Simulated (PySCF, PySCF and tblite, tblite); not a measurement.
# C₆H₆O₂S: telling isomers apart by computed NMR, part 3 of 4

PySCF and tblite. Atoms count from 0.

## Step 13: Boltzmann average, isomer B: properties at KT3/pcSseg-1 in water

The job: settings as JSON, then the geometry in Å.

```
{"job": {"study": "conf", "smiles": "COC(=O)c1ccsc1", "search": {"seed": 9478, "n_embed": 90, "ff_keep": 18, "window": 2.5, "nmax": 4, "temps": [250, 298.15, 350], "t_ref": 298.15, "order": 0.0005}, "level": {"nmr": {"xc": "KT3", "basis": "pcSseg-1", "solvent": "water"}, "sp": {"xc": "B3LYP", "basis": "def2-SVP", "solvent": "water"}}, "kind": "conf"}, "charge": 0, "multiplicity": 1}
C      2.900786    -0.193347     0.046533
O      1.533067    -0.515039    -0.155663
C      0.652415     0.436140     0.203131
O      0.978298     1.500968     0.666589
C     -0.736706     0.019300    -0.038277
C     -1.850890     0.852176     0.261356
C     -3.030164     0.265259    -0.044798
S     -2.815475    -1.313468    -0.704091
C     -1.118112    -1.183302    -0.566527
H      3.469390    -1.056261    -0.290388
H      3.091942     0.003845     1.103569
H      3.171503     0.693958    -0.529767
H     -1.742362     1.833729     0.684002
H     -4.021624     0.654458     0.071842
H     -0.486481    -1.990427    -0.878141
```

The program printed:

```text
conformer  sym    E(xTB)   E(DFT)   G(298.15 K)  weight  dipole/D
    1     Cs      0.000    0.164    0.219   0.4085    2.471
    2     Cs      0.091    0.000    0.000   0.5915    2.257

mean shielding (ppm) by class
class atoms           250 K   298.15 K      350 K
  0 C  0             131.53     131.53    131.529
  1 O  1            143.233    143.149    143.083
  2 C  2             26.679     26.673     26.668
  3 O  3            -30.082    -30.028    -29.986
  4 C  4              57.94     57.945     57.949
  5 C  5             63.227     63.236     63.243
  6 C  6             62.233     62.227     62.221
  7 S  7            288.684    288.751    288.803
  8 C  8             54.967     54.961     54.956
  9 H  9,10,11       27.575     27.574     27.574
 10 H  12            24.099       24.1       24.1
 11 H  13            24.469     24.469      24.47
 12 H  14            23.755     23.754     23.753
```

It took 3.5 min on 1 thread of Intel Xeon at 2.50GHz, shared host. This counts the runs that the step sums up.

The search (ETKDG and KDG, MMFF94s, GFN2-xTB) embedded 90 structures, kept 2 distinct ones after the force field and 2 after xTB; 2 were carried on (window 2.5 kcal/mol at the search's own energies). Energies: B3LYP/def2-SVP in water with D3(BJ).

Conformer by conformer (298 K):

```tsv
no.	group	mirror pair	ΔE xTB	ΔE DFT	ΔG	weight (%)	μ (D)	C0–O1–C2–O3 (°)	O1–C2–C4–C5 (°)	A, B, C (GHz)
1	Cs	no	0.00	0.16	0.22	40.8	2.47	0	0	4.19, 0.80, 0.67
2	Cs	no	0.09	0.00	0.00	59.2	2.26	0	180	3.85, 0.82, 0.68
```

Energies in kcal/mol. ΔG holds xTB vibrations and rotation, symmetry numbers and mirror pairs.

Weights (%) by temperature:

```tsv
no.	250 K	298 K	350 K
2	60.7	59.2	58.0
1	39.3	40.8	42.0
```

How the weights hang on the way they are made:

```tsv
scheme	2	1	mean μ (D)
DFT free energy	59	41	2.34
DFT energy, symmetry counted	57	43	2.35
DFT energy alone	57	43	2.35
xTB energy, symmetry counted	46	54	2.37
xTB free energy	48	52	2.37
lowest conformer only	100	0	2.26
equal weights	50	50	2.36
```

Shifts against references run at the same level ($^{13}$C TMS 185.6, $^{1}$H TMS 31.74 ppm of shielding), by class of atoms, at 298 K:

```tsv
atoms	environment	no. 2	no. 1	average
C2	ester carbonyl carbon	158.7	159.1	158.9
C8	aromatic CH next to the ring sulfur	130.4	130.8	130.6
C4	substituted aromatic carbon	127.7	127.4	127.6
C6	aromatic CH next to the ring sulfur	123.2	123.6	123.3
C5	aromatic CH	122.6	122.0	122.3
C0	methyl carbon bonded to O	54.0	54.1	54.0
H14	hydrogen on an aromatic CH next to the ring sulfur	7.95	8.04	7.98
H12	hydrogen on an aromatic CH	7.66	7.61	7.64
H13	hydrogen on an aromatic CH next to the ring sulfur	7.27	7.26	7.27
H9, H10, H11	hydrogen on a methyl carbon bonded to O	4.15	4.18	4.16
O3	ester carbonyl oxygen	-31.5 (σ)	-28.0 (σ)	-30.0 (σ)
O1	ester alkoxy oxygen	145.4 (σ)	139.9 (σ)	143.1 (σ)
S7	aromatic ring sulfur	287 (σ)	291 (σ)	289 (σ)
```

Effective distances for nuclear Overhauser effects, ⟨r⁻⁶⟩^(−1/6) over all pairs of two classes (Å): H12···H13 2.64.

## Step 14: Shieldings, isomer B, conformer 1: HSE06/pcSseg-1

The job: settings as JSON, then the geometry in Å.

```
{"job": {"xc": "HSE06", "basis": "pcSseg-1", "grid": 1, "kind": "nmr", "pop": false}, "charge": 0, "multiplicity": 1}
C      2.562762    -0.991097    -0.726160
O      1.220738    -0.508893    -0.714115
C      0.729640    -0.209637     0.498610
O      1.365032    -0.333196     1.517529
C     -0.658709     0.281114     0.438344
C     -1.433748     0.437455    -0.748941
C     -2.676837     0.909516    -0.485446
S     -2.937585     1.174478     1.196778
C     -1.357043     0.645496     1.559632
H      2.820785    -1.187391    -1.766505
H      2.638028    -1.910147    -0.137739
H      3.236795    -0.239898    -0.304343
H     -1.057219     0.202016    -1.733551
H     -3.464701     1.119904    -1.189655
H     -0.992352     0.618268     2.573648
```

The program printed:

```text
final grid: 62592 points
cycle   1  E = -780.1582627409  dE =  1.724e+00  |g| = 8.963e-01  |ddm| = 3.923e+00
cycle   2  E = -779.7569519860  dE =  4.013e-01  |g| = 1.678e+00  |ddm| = 2.376e+00
cycle   3  E = -780.2920427479  dE = -5.351e-01  |g| = 3.120e-01  |ddm| = 1.818e+00
cycle   4  E = -780.3093052123  dE = -1.726e-02  |g| = 1.023e-01  |ddm| = 3.165e-01
cycle   5  E = -780.3111366552  dE = -1.831e-03  |g| = 2.769e-02  |ddm| = 1.048e-01
cycle   6  E = -780.3113095863  dE = -1.729e-04  |g| = 1.247e-02  |ddm| = 4.090e-02
cycle   7  E = -780.3113496312  dE = -4.004e-05  |g| = 3.065e-03  |ddm| = 1.427e-02
cycle   8  E = -780.3113510156  dE = -1.384e-06  |g| = 8.142e-04  |ddm| = 3.594e-03
cycle   9  E = -780.3113511524  dE = -1.368e-07  |g| = 3.049e-04  |ddm| = 1.117e-03
cycle  10  E = -780.3113511726  dE = -2.022e-08  |g| = 1.173e-04  |ddm| = 3.955e-04
cycle  11  E = -780.3113511753  dE = -2.621e-09  |g| = 6.614e-05  |ddm| = 1.695e-04
cycle  12  E = -780.3113511764  dE = -1.128e-09  |g| = 9.632e-06  |ddm| = 7.206e-05
cycle  13  E = -780.3113511764  dE = -1.364e-11  |g| = 7.244e-06  |ddm| = 1.500e-05
converged SCF energy = -780.3113511764

GIAO shielding tensors (ppm)
atom      isotropic    diamagn.    paramagn.     s11        s22        s33       span
  0 C      131.223     241.954    -110.731    102.508    114.700    176.461     73.953
  1 O      149.991     402.800    -252.809    -28.406    229.304    249.074    277.480
  2 C       16.457     249.117    -232.660    -78.404     58.321     69.453    147.857
  3 O      -80.401     403.880    -484.281   -334.754   -222.347    315.897    650.652
  4 C       46.699     256.311    -209.612    -21.815     38.802    123.111    144.927
  5 C       51.969     247.125    -195.156    -31.657     35.306    152.259    183.916
  6 C       52.466     261.882    -209.416    -33.632     50.235    140.794    174.426
  7 S      266.331    1055.795    -789.463    123.589    268.416    406.988    283.399
  8 C       41.531     250.941    -209.409    -51.542     29.094    147.042    198.584
  9 H       27.749      27.813      -0.064     23.720     26.384     33.142      9.422
 10 H       27.469      27.896      -0.426     23.680     25.253     33.475      9.795
 11 H       27.462      27.895      -0.433     23.673     25.255     33.460      9.787
 12 H       23.907      31.946      -8.039     19.820     24.132     27.768      7.947
 13 H       24.553      30.216      -5.663     21.288     25.053     27.320      6.032
 14 H       23.405      30.973      -7.568     19.981     23.791     26.442      6.460
```

Run time: 2 min. Hardware: 1 thread of Intel Xeon at 2.50GHz, shared host; peak memory 1.2 GiB.

In short: HOMO -6.87 eV, LUMO -1.60 eV; dipole 1.99 D.

## Step 15: Single-point energy, isomer B, conformer 1: M06-2X/pcseg-1

Changed since step 14:

```diff
@@ -1,2 +1,2 @@
-{"job": {"xc": "HSE06", "basis": "pcSseg-1", "grid": 1, "kind": "nmr", "pop": false}, "charge": 0, "multiplicity": 1}
+{"job": {"xc": "M06-2X", "basis": "pcseg-1", "kind": "sp"}, "charge": 0, "multiplicity": 1}
 C      2.562762    -0.991097    -0.726160
```

The program printed:

```text
coarse grid: 62592 points
cycle   1  E = -780.4910003655  dE =  2.160e+00  |g| = 8.032e-01  |ddm| = 4.364e+00
cycle   2  E = -780.3816132311  dE =  1.094e-01  |g| = 1.164e+00  |ddm| = 1.877e+00
cycle   3  E = -780.6264803662  dE = -2.449e-01  |g| = 1.419e-01  |ddm| = 1.187e+00
cycle   4  E = -780.6295498080  dE = -3.069e-03  |g| = 7.557e-02  |ddm| = 1.855e-01
cycle   5  E = -780.6306895194  dE = -1.140e-03  |g| = 9.643e-03  |ddm| = 7.570e-02
cycle   6  E = -780.6307108600  dE = -2.134e-05  |g| = 4.504e-03  |ddm| = 1.743e-02
cycle   7  E = -780.6307162816  dE = -5.422e-06  |g| = 1.754e-03  |ddm| = 6.901e-03
final grid: 133648 points
cycle   8  E = -780.6304014623  dE = -3.781e-06  |g| = 2.404e-03  |ddm| = 1.467e-02
cycle   9  E = -780.6304002952  dE =  1.167e-06  |g| = 3.422e-03  |ddm| = 5.760e-03
cycle  10  E = -780.6304029617  dE = -2.667e-06  |g| = 2.267e-04  |ddm| = 3.363e-03
cycle  11  E = -780.6304029738  dE = -1.208e-08  |g| = 1.508e-04  |ddm| = 3.965e-04
cycle  12  E = -780.6304029787  dE = -4.919e-09  |g| = 5.582e-05  |ddm| = 2.233e-04
cycle  13  E = -780.6304029797  dE = -9.493e-10  |g| = 1.469e-05  |ddm| = 9.540e-05
converged SCF energy = -780.6304029797
```

Run time: 44 s. Hardware: 1 thread of Intel Xeon at 2.50GHz, shared host; peak memory 0.67 GiB.

In short: HOMO -8.40 eV, LUMO -0.38 eV; dipole 1.94 D.

## Step 16: Shieldings, isomer B, conformer 2: HSE06/pcSseg-1

The job: settings as JSON, then the geometry in Å.

```
{"job": {"xc": "HSE06", "basis": "pcSseg-1", "grid": 1, "kind": "nmr", "pop": false}, "charge": 0, "multiplicity": 1}
C      2.906972    -0.186627     0.049690
O      1.536794    -0.523626    -0.158328
C      0.653242     0.424194     0.199221
O      0.979623     1.487769     0.664949
C     -0.739579     0.009119    -0.044135
C     -1.849915     0.851830     0.259812
C     -3.032798     0.265496    -0.044405
S     -2.832116    -1.313615    -0.703655
C     -1.134011    -1.191703    -0.571541
H      3.498732    -1.039391    -0.282058
H      3.089595     0.010951     1.109927
H      3.167982     0.703395    -0.530156
H     -1.732016     1.838977     0.682959
H     -4.022746     0.671587     0.080990
H     -0.494174    -2.000366    -0.883902
```

The program printed:

```text
final grid: 62592 points
cycle   1  E = -780.1579912567  dE =  1.723e+00  |g| = 8.965e-01  |ddm| = 3.918e+00
cycle   2  E = -779.7182334163  dE =  4.398e-01  |g| = 1.721e+00  |ddm| = 2.411e+00
cycle   3  E = -780.2887055449  dE = -5.705e-01  |g| = 3.361e-01  |ddm| = 1.930e+00
cycle   4  E = -780.3097155551  dE = -2.101e-02  |g| = 1.016e-01  |ddm| = 3.347e-01
cycle   5  E = -780.3114772668  dE = -1.762e-03  |g| = 2.491e-02  |ddm| = 8.388e-02
cycle   6  E = -780.3115983256  dE = -1.211e-04  |g| = 1.242e-02  |ddm| = 3.367e-02
cycle   7  E = -780.3116382737  dE = -3.995e-05  |g| = 3.456e-03  |ddm| = 1.458e-02
cycle   8  E = -780.3116403987  dE = -2.125e-06  |g| = 8.573e-04  |ddm| = 3.969e-03
cycle   9  E = -780.3116405601  dE = -1.614e-07  |g| = 2.820e-04  |ddm| = 1.193e-03
cycle  10  E = -780.3116405772  dE = -1.706e-08  |g| = 7.405e-05  |ddm| = 3.415e-04
cycle  11  E = -780.3116405783  dE = -1.103e-09  |g| = 3.914e-05  |ddm| = 1.106e-04
cycle  12  E = -780.3116405786  dE = -3.397e-10  |g| = 1.038e-05  |ddm| = 4.756e-05
converged SCF energy = -780.3116405786

GIAO shielding tensors (ppm)
atom      isotropic    diamagn.    paramagn.     s11        s22        s33       span
  0 C      131.332     241.953    -110.621    102.377    114.976    176.644     74.267
  1 O      154.371     402.554    -248.183    -22.372    231.396    254.088    276.460
  2 C       16.916     249.929    -233.013    -78.879     59.918     69.708    148.587
  3 O      -82.947     404.047    -486.994   -331.781   -226.210    309.150    640.930
  4 C       46.276     255.971    -209.696    -18.500     35.164    122.163    140.664
  5 C       49.984     245.902    -195.918    -37.128     35.288    151.791    188.919
  6 C       52.651     262.683    -210.033    -34.658     49.985    142.624    177.282
  7 S      264.877    1056.290    -791.414    138.768    272.845    383.017    244.248
  8 C       43.947     251.440    -207.493    -43.422     27.485    147.778    191.200
  9 H       27.774      27.612       0.162     23.767     26.381     33.175      9.408
 10 H       27.489      27.952      -0.463     23.698     25.247     33.521      9.823
 11 H       27.491      27.928      -0.437     23.701     25.246     33.524      9.823
 12 H       23.679      31.198      -7.519     19.844     24.311     26.882      7.038
 13 H       24.519      29.857      -5.338     21.314     24.913     27.329      6.015
 14 H       23.700      31.676      -7.977     19.940     23.775     27.384      7.443
```

It took 1.8 min on 1 thread of Intel Xeon at 2.50GHz, shared host; peak memory 1.2 GiB.

This run: HOMO -6.90 eV, LUMO -1.61 eV; dipole 1.64 D.

## Step 17: Single-point energy, isomer B, conformer 2: M06-2X/pcseg-1

Changed since step 16:

```diff
@@ -1,2 +1,2 @@
-{"job": {"xc": "HSE06", "basis": "pcSseg-1", "grid": 1, "kind": "nmr", "pop": false}, "charge": 0, "multiplicity": 1}
+{"job": {"xc": "M06-2X", "basis": "pcseg-1", "kind": "sp"}, "charge": 0, "multiplicity": 1}
 C      2.906972    -0.186627     0.049690
```

The program printed:

```text
coarse grid: 62592 points
cycle   1  E = -780.4914270029  dE =  2.158e+00  |g| = 8.025e-01  |ddm| = 4.362e+00
cycle   2  E = -780.3737126629  dE =  1.177e-01  |g| = 1.178e+00  |ddm| = 1.866e+00
cycle   3  E = -780.6266647034  dE = -2.530e-01  |g| = 1.462e-01  |ddm| = 1.208e+00
cycle   4  E = -780.6300210374  dE = -3.356e-03  |g| = 7.386e-02  |ddm| = 1.740e-01
cycle   5  E = -780.6310716132  dE = -1.051e-03  |g| = 9.821e-03  |ddm| = 6.736e-02
cycle   6  E = -780.6310931366  dE = -2.152e-05  |g| = 4.617e-03  |ddm| = 1.658e-02
cycle   7  E = -780.6310984777  dE = -5.341e-06  |g| = 1.739e-03  |ddm| = 6.732e-03
final grid: 133648 points
cycle   8  E = -780.6307542921  dE = -3.903e-06  |g| = 2.587e-03  |ddm| = 1.443e-02
cycle   9  E = -780.6307529718  dE =  1.320e-06  |g| = 3.614e-03  |ddm| = 6.627e-03
cycle  10  E = -780.6307560004  dE = -3.029e-06  |g| = 2.189e-04  |ddm| = 3.649e-03
cycle  11  E = -780.6307560136  dE = -1.327e-08  |g| = 1.291e-04  |ddm| = 4.081e-04
cycle  12  E = -780.6307560172  dE = -3.548e-09  |g| = 5.949e-05  |ddm| = 2.348e-04
cycle  13  E = -780.6307560182  dE = -1.005e-09  |g| = 1.481e-05  |ddm| = 8.227e-05
cycle  14  E = -780.6307560183  dE = -7.185e-11  |g| = 4.042e-06  |ddm| = 2.766e-05
converged SCF energy = -780.6307560183
```

It took 44 s on 1 thread of Intel Xeon at 2.50GHz, shared host; peak memory 0.67 GiB.

Key values: HOMO -8.43 eV, LUMO -0.38 eV; dipole 1.67 D.

## Step 18: The ensemble, isomer B: properties at HSE06/pcSseg-1

The job: settings as JSON, then the geometry in Å.

```
{"job": {"study": "conf", "smiles": "COC(=O)c1ccsc1", "search": {"seed": 9478, "n_embed": 90, "ff_keep": 18, "window": 2.5, "nmax": 4, "temps": [250, 298.15, 350], "t_ref": 298.15, "order": 0.0005}, "level": {"nmr": {"xc": "HSE06", "basis": "pcSseg-1", "grid": 1}, "sp": {"xc": "M06-2X", "basis": "pcseg-1"}, "alter": {"geometry": "GFN1-xTB"}, "change": "HSE06/pcSseg-1; energies M06-2X/pcseg-1; grid level 1; GFN1-xTB geometries"}, "kind": "conf"}, "charge": 0, "multiplicity": 1}
C      2.906972    -0.186627     0.049690
O      1.536794    -0.523626    -0.158328
C      0.653242     0.424194     0.199221
O      0.979623     1.487769     0.664949
C     -0.739579     0.009119    -0.044135
C     -1.849915     0.851830     0.259812
C     -3.032798     0.265496    -0.044405
S     -2.832116    -1.313615    -0.703655
C     -1.134011    -1.191703    -0.571541
H      3.498732    -1.039391    -0.282058
H      3.089595     0.010951     1.109927
H      3.167982     0.703395    -0.530156
H     -1.732016     1.838977     0.682959
H     -4.022746     0.671587     0.080990
H     -0.494174    -2.000366    -0.883902
```

The program printed:

```text
conformer  sym    E(xTB)   E(DFT)   G(298.15 K)  weight  dipole/D
    1     Cs      0.000    0.222    0.277   0.3853    1.945
    2     Cs      0.091    0.000    0.000   0.6147    1.669

mean shielding (ppm) by class
class atoms           250 K   298.15 K      350 K
  0 C  0            131.292     131.29    131.289
  1 O  1            152.769    152.683    152.617
  2 C  2             16.748     16.739     16.732
  3 O  3            -82.016    -81.966    -81.927
  4 C  4             46.431     46.439     46.445
  5 C  5              50.71     50.749     50.779
  6 C  6             52.583     52.579     52.577
  7 S  7            265.409    265.437    265.459
  8 C  8             43.063     43.016      42.98
  9 H  9,10,11       27.576     27.575     27.575
 10 H  12            23.762     23.767      23.77
 11 H  13            24.532     24.532     24.533
 12 H  14            23.592     23.586     23.582
```

Wall time 5.4 min (1 thread of Intel Xeon at 2.50GHz, shared host). This counts the runs that the step sums up.

Against the first level, at 298 K (shieldings, ppm; largest changes first):

```tsv
atoms	KT3/pcSseg-1 in water	HSE06/pcSseg-1	change
O3	-30.0	-82.0	-51.9
S7	289	265	-23
C5	63.2	50.7	-12.5
C8	55.0	43.0	-11.9
C4	57.9	46.4	-11.5
C2	26.7	16.7	-9.9
C6	62.2	52.6	-9.6
O1	143.1	152.7	+9.5
H12	24.10	23.77	-0.33
C0	131.5	131.3	-0.2
```

Weights: from B3LYP/def2-SVP in water energies 1: 41 %, 2: 59 %; from M06-2X/pcseg-1 energies 1: 39 %, 2: 61 % (with a dispersion term where the level has one and the same thermal terms, so they don't follow from the SCF energies alone). Times: 3.5 min and 5.4 min.

[end of part 3 of 4]
